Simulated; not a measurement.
**LaY2In6Ga3Pd2: a short molecular-dynamics run**

What does LaY2In6Ga3Pd2 do over 40 steps of 1.5 fs at constant energy, with velocities drawn for 100 K? The cell is a stack of thin films of 14 atoms, taken as it stands, without a relaxation.

All numbers below are computed with an electronic-structure code (DFT PBE, plane waves, PAW, scalar-relativistic, no spin polarisation).

## 1. The structure to begin with

The cell holds 14 atoms (Ga3In6LaPd2Y2): a = 5.094 Å, b = 4.491 Å, c = 14.057 Å, α = 89.95°, β = 89.00°, γ = 89.99°.

Coordinates:

```
CELL_PARAMETERS angstrom
5.09364 -0.00026 0.04404
0.00023 -4.49083 0.00190
0.12330 -0.00603 14.05667
ATOMIC_POSITIONS crystal
Ga 0.92830 0.40321 0.07013
Ga 0.77355 0.41477 0.21809
Ga 0.24634 0.42755 0.23483
La 0.49053 0.95591 0.08485
Pd 0.50912 0.90990 0.28863
Pd 0.00231 0.90275 0.17351
Y 0.22565 0.69427 0.44665
Y 0.23844 0.69939 0.76827
In 0.71981 0.73740 0.62605
In 0.72220 0.64787 0.91667
In 0.20858 0.18908 0.61835
In 0.23036 0.18121 0.91773
In 0.71482 0.19325 0.45745
In 0.71490 0.19656 0.77055
```

## 2. Dynamics

Input file input.yaml:

```yaml
crystal:
  lattice:
    - [5.093644, -0.000256, 0.044044]
    - [0.000226, -4.490826, 0.001904]
    - [0.1233, -0.006031, 14.056667]
  atoms:
    - { symbol: Ga, position: [0.928298, 0.403206, 0.070126] }
    - { symbol: Ga, position: [0.773545, 0.414769, 0.218091] }
    - { symbol: Ga, position: [0.246337, 0.427548, 0.234834] }
    - { symbol: La, position: [0.490534, 0.955912, 0.084855] }
    - { symbol: Pd, position: [0.509121, 0.9099, 0.288635] }
    - { symbol: Pd, position: [0.002314, 0.902754, 0.173506] }
    - { symbol: "Y", position: [0.225649, 0.694274, 0.446648] }
    - { symbol: "Y", position: [0.238439, 0.69939, 0.768274] }
    - { symbol: In, position: [0.719806, 0.737397, 0.626046] }
    - { symbol: In, position: [0.722197, 0.647867, 0.916667] }
    - { symbol: In, position: [0.20858, 0.18908, 0.618345] }
    - { symbol: In, position: [0.23036, 0.181205, 0.917725] }
    - { symbol: In, position: [0.714824, 0.193249, 0.457453] }
    - { symbol: In, position: [0.714904, 0.196557, 0.770549] }
kpoints:
  mp_grid: { grid: [3, 3, 1] }
magnetization:
  spin_polarized: false
scf:
  occupations: { method: fermi_dirac, width: 0.05 }
hamiltonian:
  pseudopotentials: { kind: paw }
  xc: pbe
basis:
  ecutwfc: 420
md:
  timestep: 1.5
  n_steps: 40
  ensemble: nve
  temperature: 100.0
  initial_velocities: maxwell_boltzmann
  seed: 778292
```

Launch:

```console
$ dft run input.yaml --threads 2 --pin off --max-ram 2560MiB --backend cpu --events-out ev --progress --plain --runs-dir out
```

The log of the run, cut to the lines that bear on the results:

```text
Warning: md: disabling space-group detection — thermal motion breaks the input geometry's symmetry, so no spatial operation reduces the k-mesh or symmetrises the density; time reversal is kept, so that k and −k are solved as one point where they differ and the mesh holds both, and exact [...]
Warning: RAYON_NUM_THREADS=2 ignored (pool sized by the plan → 2); use --threads N
[...]
Pseudopotentials: kind: paw
Pseudopotential: Ga, paw, valence charge 13, recommended cutoff 420 eV (normal), Ga.paw
Pseudopotential: La, paw, valence charge 11, recommended cutoff 420 eV (normal), La.paw
Pseudopotential: Pd, paw, valence charge 18, recommended cutoff 420 eV (normal), Pd.paw
Pseudopotential: Y, paw, valence charge 11, recommended cutoff 420 eV (normal), Y.paw
Pseudopotential: In, paw, valence charge 13, recommended cutoff 420 eV (normal), In.paw
Functional definition: PBE
[...]
Crystal: 14 atoms, lattice volume = 321.517 Å³
Basis set: ecut = 420 eV, 6325 PW (Γ), exchange–correlation on 72×64×192 points (8 copies of the dense FFT grid, shifted against one another)
Bands: 112, of which v1, the nominal top of the filled ones, is band 93 counted from 1 (92 counted from 0)
Symmetry: 1 space group operations
k-points: 5 of 9 (time reversal used)
[...]
SCF iter   1: F=—  HF=-72832.934504 eV  |F-HF|=—  |Δ(HF+E_count)|=         —  Δρ=3.48e-3  dr2=2.55e-1  ethr=1.77e-3  ⟨swp⟩=5.8  Hψ=1992  notcnv=0  defer=3
[...]
md step     0: t =     0.00 fs  T =   100.0 K  F+E_penalty+E_count = -72832.91572154 eV  E_kin = 0.168038 eV  conserved = -72832.74768354 eV  (11 SCF iters)
[...]
md step     1: t =     1.50 fs  T =   101.5 K  F+E_penalty+E_count = -72832.91826563 eV  E_kin = 0.170581 eV  conserved = -72832.74768496 eV  (8 SCF iters)
[...]
SCF iter   1: F=—  HF=-72832.930392 eV  |F-HF|=—  |Δ(HF+E_count)|=         —  Δρ=3.09e-4  dr2=5.94e-4  ethr=8.83e-7  ⟨swp⟩=2.0  Hψ=2177  notcnv=0
```

## 3. More of the same log

Output, continued, cut to the lines that bear on the results:

```text
[...]
SCF iter   2: F=—  HF=-72832.930321 eV  |F-HF|=—  |Δ(HF+E_count)|=   7.06e-5  Δρ=1.73e-4  dr2=2.13e-4  ethr=3.19e-7  ⟨swp⟩=2.0  Hψ=582  notcnv=0
[...]
md step     2: t =     3.00 fs  T =   108.7 K  F+E_penalty+E_count = -72832.93038651 eV  E_kin = 0.182682 eV  conserved = -72832.74770409 eV  (8 SCF iters)
[...]
md step    11: t =    16.50 fs  T =   360.5 K  F+E_penalty+E_count = -72833.35402018 eV  E_kin = 0.605765 eV  conserved = -72832.74825568 eV  (3 SCF iters)
[...]
md step    20: t =    30.00 fs  T =   652.8 K  F+E_penalty+E_count = -72833.84532878 eV  E_kin = 1.096880 eV  conserved = -72832.74844870 eV  (9 SCF iters)
[...]
md step    29: t =    43.50 fs  T =   795.5 K  F+E_penalty+E_count = -72834.08509399 eV  E_kin = 1.336802 eV  conserved = -72832.74829242 eV  (3 SCF iters)
[...]
md step    40: t =    60.00 fs  T =   885.1 K  F+E_penalty+E_count = -72834.23541385 eV  E_kin = 1.487290 eV  conserved = -72832.74812413 eV  (8 SCF iters)
SCF converged after 8 iterations
Free energy (F): -72834.235414 eV
[...]
E sigma→0 (E₀):  -72834.207608 eV
Entropy (-TS):   -0.055611 eV (-3.972 meV/atom)
Fermi energy:    11.808598 eV
[...]
--- Forces (eV/Å), atoms counted from 1 ---
  atom   1  Ga     0.04682154    -0.19868608     1.70068307
  atom   2  Ga     1.84095524    -0.14018481    -0.31307367
  atom   3  Ga    -1.44130052     0.05303394    -0.27825537
  atom   4  La     0.19780113     0.08116038    -0.06476818
  atom   5  Pd    -0.53855750     0.18635430     0.77022145
  atom   6  Pd    -0.08056707    -0.00699958     0.39227545
  atom   7  Y     -0.44860293    -0.17235299    -0.27024873
  atom   8  Y      0.21196347    -0.53243481    -0.69136327
[...]
--- MD trajectory: 40 steps, t = 0.0 → 60.0 fs ---
  final state: T = 885.1 K   F+E_penalty+E_count = -72834.23541385 eV   E_kin = 1.487290 eV
  conserved energy: peak-to-peak 7.691e-4 eV (5.494e-5 eV/atom) over 60.0 fs
```

Wall time 2.7 min (2 threads of Intel Xeon Platinum 8488C (Sapphire Rapids), shared host); peak memory 0.98 GiB.

## 4. The trajectory

One step in 2; energies are changes from step 0; msd is the mean square displacement from the start, the centre of mass held:

```csv
time (fs),T (K),potential energy change (meV/atom),total energy change (meV/atom),msd Ga (Å²),msd Pd (Å²),msd La (Å²),msd In (Å²)
0.0,100,0.0,0.00,0.000,0.000,0.000,0.000
3.0,109,-1.0,0.00,0.000,0.000,0.000,0.000
6.0,139,-4.7,-0.01,0.000,0.000,0.000,0.000
9.0,189,-10.7,-0.02,0.000,0.000,0.000,0.000
12.0,252,-18.2,-0.03,0.001,0.001,0.000,0.000
15.0,323,-26.8,-0.04,0.002,0.001,0.001,0.000
18.0,398,-35.8,-0.04,0.004,0.002,0.001,0.001
21.0,471,-44.6,-0.05,0.007,0.002,0.002,0.001
24.0,539,-52.7,-0.05,0.011,0.003,0.002,0.001
27.0,600,-60.1,-0.05,0.016,0.004,0.003,0.002
30.0,653,-66.4,-0.05,0.022,0.006,0.004,0.003
33.0,697,-71.7,-0.05,0.029,0.007,0.005,0.003
36.0,733,-76.1,-0.05,0.038,0.009,0.006,0.005
39.0,762,-79.6,-0.05,0.047,0.011,0.008,0.006
42.0,786,-82.3,-0.05,0.058,0.013,0.010,0.007
45.0,805,-84.6,-0.04,0.070,0.016,0.012,0.009
48.0,821,-86.5,-0.04,0.082,0.018,0.014,0.011
51.0,835,-88.3,-0.04,0.095,0.022,0.017,0.013
54.0,850,-90.1,-0.03,0.109,0.025,0.020,0.015
57.0,867,-92.1,-0.03,0.123,0.029,0.023,0.018
60.0,885,-94.3,-0.03,0.137,0.033,0.027,0.021
```

time (fs), T (K) and a bar:
```
      0.0        100 
      3.0        109 
      4.5        121 #
      7.5        162 ##
     10.5        219 #####
     13.5        287 #######
     15.0        323 #########
     18.0        398 ###########
     21.0        471 ##############
     24.0        539 #################
     25.5        570 ##################
     28.5        627 ####################
     31.5        676 ######################
     34.5        716 ########################
     36.0        733 ########################
     39.0        762 #########################
     42.0        786 ##########################
     45.0        805 ###########################
     46.5        813 ###########################
     49.5        828 ############################
     52.5        843 ############################
     55.5        858 #############################
     57.0        867 #############################
     60.0        885 ##############################
```

## 5. Positions and forces

Extended XYZ, with forces in eV/Å:

```xyz
14
Lattice="5.094 0.000 0.044 0.000 -4.491 0.002 0.123 -0.006 14.057" Properties=species:S:1:pos:R:3:forces:R:3 pbc="T T T" time_fs=9.0 T=189 dE=-0.1491
Ga    4.727   -1.815    1.015    1.684   -0.264   -1.660
Ga    3.961   -1.866    3.124   -2.086    0.029    2.914
Ga    1.284   -1.916    3.334    1.090    0.296    0.635
La    2.511   -4.280    1.210   -0.133    0.917    0.793
Pd    2.646   -4.090    4.072   -0.001   -0.234    0.508
Pd    0.041   -4.050    2.458    0.183   -0.506    0.923
Y     1.205   -3.127    6.295   -0.266   -0.132    0.002
Y     1.305   -3.139   10.814   -0.319    0.203   -0.157
In    3.738   -3.323    8.829    0.170    0.683   -0.783
In    3.793   -2.912   12.913    0.402    0.120   -1.263
In    1.145   -0.870    8.696    0.053   -0.255   -0.686
In    1.283   -0.818   12.913   -1.093   -0.720   -0.873
In    3.687   -0.875    6.462   -0.032    0.025   -0.361
In    3.738   -0.882   10.850    0.350   -0.161    0.009
14
Lattice="5.094 0.000 0.044 0.000 -4.491 0.002 0.123 -0.006 14.057" Properties=species:S:1:pos:R:3:forces:R:3 pbc="T T T" time_fs=16.5 T=360 dE=-0.4383
Ga    4.733   -1.820    0.991    1.441   -0.225   -0.748
Ga    3.938   -1.867    3.168   -1.502    0.062    2.148
Ga    1.293   -1.910    3.357    0.797    0.303    0.497
La    2.512   -4.265    1.208   -0.112    0.820    0.787
Pd    2.660   -4.093    4.067   -0.062   -0.223    0.582
Pd    0.049   -4.049    2.478    0.131   -0.481    0.844
Y     1.203   -3.134    6.299   -0.286   -0.152   -0.033
Y     1.300   -3.131   10.815   -0.282    0.102   -0.202
In    3.734   -3.325    8.822    0.176    0.687   -0.772
In    3.796   -2.909   12.902    0.341    0.081   -1.283
In    1.151   -0.886    8.688    0.035   -0.173   -0.645
In    1.274   -0.821   12.911   -1.002   -0.644   -0.855
In    3.677   -0.879    6.460    0.005    0.014   -0.347
In    3.741   -0.879   10.839    0.322   -0.170    0.028
14
Lattice="5.094 0.000 0.044 0.000 -4.491 0.002 0.123 -0.006 14.057" Properties=species:S:1:pos:R:3:forces:R:3 pbc="T T T" time_fs=25.5 T=570 dE=-0.7912
Ga    4.755   -1.828    0.954    1.101   -0.185    0.358
Ga    3.895   -1.868    3.243   -0.596    0.070    1.224
Ga    1.312   -1.898    3.390    0.255    0.289    0.303
La    2.512   -4.243    1.210   -0.063    0.673    0.671
Pd    2.677   -4.098    4.064   -0.150   -0.203    0.682
Pd    0.059   -4.051    2.508    0.053   -0.397    0.751
Y     1.198   -3.143    6.304   -0.315   -0.169   -0.078
Y     1.291   -3.122   10.814   -0.211   -0.042   -0.278
In    3.730   -3.323    8.808    0.174    0.669   -0.736
In    3.801   -2.904   12.881    0.234    0.000   -1.224
In    1.158   -0.905    8.674    0.013   -0.067   -0.584
In    1.257   -0.828   12.903   -0.816   -0.489   -0.796
In    3.666   -0.883    6.455    0.050   -0.003   -0.307
In    3.746   -0.876   10.826    0.271   -0.146    0.014
14
Lattice="5.094 0.000 0.044 0.000 -4.491 0.002 0.123 -0.006 14.057" Properties=species:S:1:pos:R:3:forces:R:3 pbc="T T T" time_fs=34.5 T=716 dE=-1.0361
Ga    4.789   -1.839    0.921    0.778   -0.170    1.148
Ga    3.846   -1.868    3.332    0.321    0.052    0.544
Ga    1.334   -1.884    3.426   -0.371    0.249    0.117
La    2.512   -4.218    1.216    0.003    0.508    0.478
Pd    2.692   -4.104    4.067   -0.253   -0.157    0.777
Pd    0.069   -4.055    2.543   -0.015   -0.285    0.661
Y     1.191   -3.153    6.308   -0.349   -0.177   -0.126
Y     1.280   -3.113   10.811   -0.118   -0.196   -0.377
In    3.727   -3.317    8.789    0.165    0.626   -0.678
In    3.808   -2.900   12.852    0.120   -0.094   -1.047
In    1.166   -0.925    8.656   -0.007    0.039   -0.513
In    1.234   -0.838   12.890   -0.575   -0.284   -0.705
In    3.656   -0.887    6.449    0.097   -0.025   -0.240
In    3.754   -0.874   10.814    0.205   -0.086   -0.039
14
Lattice="5.094 0.000 0.044 0.000 -4.491 0.002 0.123 -0.006 14.057" Properties=species:S:1:pos:R:3:forces:R:3 pbc="T T T" time_fs=43.5 T=796 dE=-1.1694
Ga    4.831   -1.851    0.901    0.484   -0.184    1.584
Ga    3.801   -1.867    3.427    1.113    0.008    0.109
Ga    1.352   -1.866    3.464   -0.954    0.188   -0.047
La    2.512   -4.189    1.224    0.075    0.344    0.260
Pd    2.705   -4.112    4.075   -0.365   -0.069    0.838
Pd    0.080   -4.062    2.582   -0.057   -0.174    0.570
Y     1.180   -3.165    6.310   -0.385   -0.179   -0.176
Y     1.269   -3.106   10.805   -0.008   -0.342   -0.491
In    3.726   -3.307    8.766    0.149    0.561   -0.604
In    3.816   -2.896   12.815    0.023   -0.181   -0.757
In    1.173   -0.945    8.635   -0.025    0.140   -0.434
In    1.208   -0.851   12.872   -0.323   -0.064   -0.585
In    3.646   -0.891    6.440    0.145   -0.049   -0.144
In    3.762   -0.872   10.801    0.128    0.001   -0.123
14
Lattice="5.094 0.000 0.044 0.000 -4.491 0.002 0.123 -0.006 14.057" Properties=species:S:1:pos:R:3:forces:R:3 pbc="T T T" time_fs=51.0 T=835 dE=-1.2362
Ga    4.871   -1.863    0.898    0.265   -0.202    1.727
Ga    3.772   -1.867    3.508    1.589   -0.050   -0.124
Ga    1.359   -1.850    3.495   -1.304    0.128   -0.165
La    2.513   -4.164    1.232    0.134    0.217    0.093
Pd    2.715   -4.119    4.087   -0.453    0.038    0.842
Pd    0.088   -4.068    2.619   -0.073   -0.092    0.491
Y     1.169   -3.176    6.312   -0.415   -0.177   -0.220
Y     1.259   -3.102   10.797    0.091   -0.445   -0.588
In    3.725   -3.296    8.744    0.135    0.493   -0.534
In    3.823   -2.894   12.781   -0.038   -0.244   -0.455
In    1.179   -0.961    8.615   -0.039    0.215   -0.362
In    1.184   -0.861   12.854   -0.135    0.102   -0.458
In    3.638   -0.895    6.433    0.185   -0.068   -0.038
In    3.770   -0.871   10.789    0.058    0.086   -0.210
14
Lattice="5.094 0.000 0.044 0.000 -4.491 0.002 0.123 -0.006 14.057" Properties=species:S:1:pos:R:3:forces:R:3 pbc="T T T" time_fs=60.0 T=885 dE=-1.3197
Ga    4.922   -1.879    0.911    0.047   -0.199    1.701
Ga    3.753   -1.867    3.603    1.841   -0.140   -0.313
Ga    1.354   -1.830    3.530   -1.441    0.053   -0.278
La    2.514   -4.132    1.242    0.198    0.081   -0.065
Pd    2.723   -4.127    4.107   -0.539    0.186    0.770
Pd    0.097   -4.077    2.666   -0.081   -0.007    0.392
Y     1.152   -3.191    6.311   -0.449   -0.172   -0.270
Y     1.248   -3.101   10.782    0.212   -0.532   -0.691
In    3.725   -3.279    8.713    0.118    0.398   -0.443
In    3.831   -2.893   12.737   -0.089   -0.311   -0.072
In    1.185   -0.979    8.589   -0.055    0.290   -0.274
In    1.155   -0.873   12.829    0.037    0.251   -0.262
In    3.630   -0.900    6.423    0.229   -0.086    0.125
In    3.780   -0.869   10.774   -0.028    0.187   -0.320
```

## 6. What came out

```
                             quantity                                      value
                               length                         40 steps of 1.5 fs
     temperature, first and last step                              100 and 885 K
             temperature, second half              mean 792 K, from 653 to 885 K
        potential energy, second half                -83 meV/atom from the start
   largest change of the total energy                              0.05 meV/atom
mean square displacement, second half  Ga 0.073, Pd 0.017, La 0.013, In 0.010 Å²
```

**Reading.** The temperature starts at 100 K and averages 792 K in the second half, where it still rises, from 653 to 885 K; the start was no minimum (force components up to 3.3 eV/Å), and the potential energy that it sheds (83 meV/atom) turns into motion. The total energy strays from its start by at most 0.05 meV/atom, under 0.1 % of the mean kinetic energy, which is good for a step of 1.5 fs. A run of 60 fs with 14 atoms shows the motion but fixes no equilibrium value. The k-mesh is coarse for this cell.
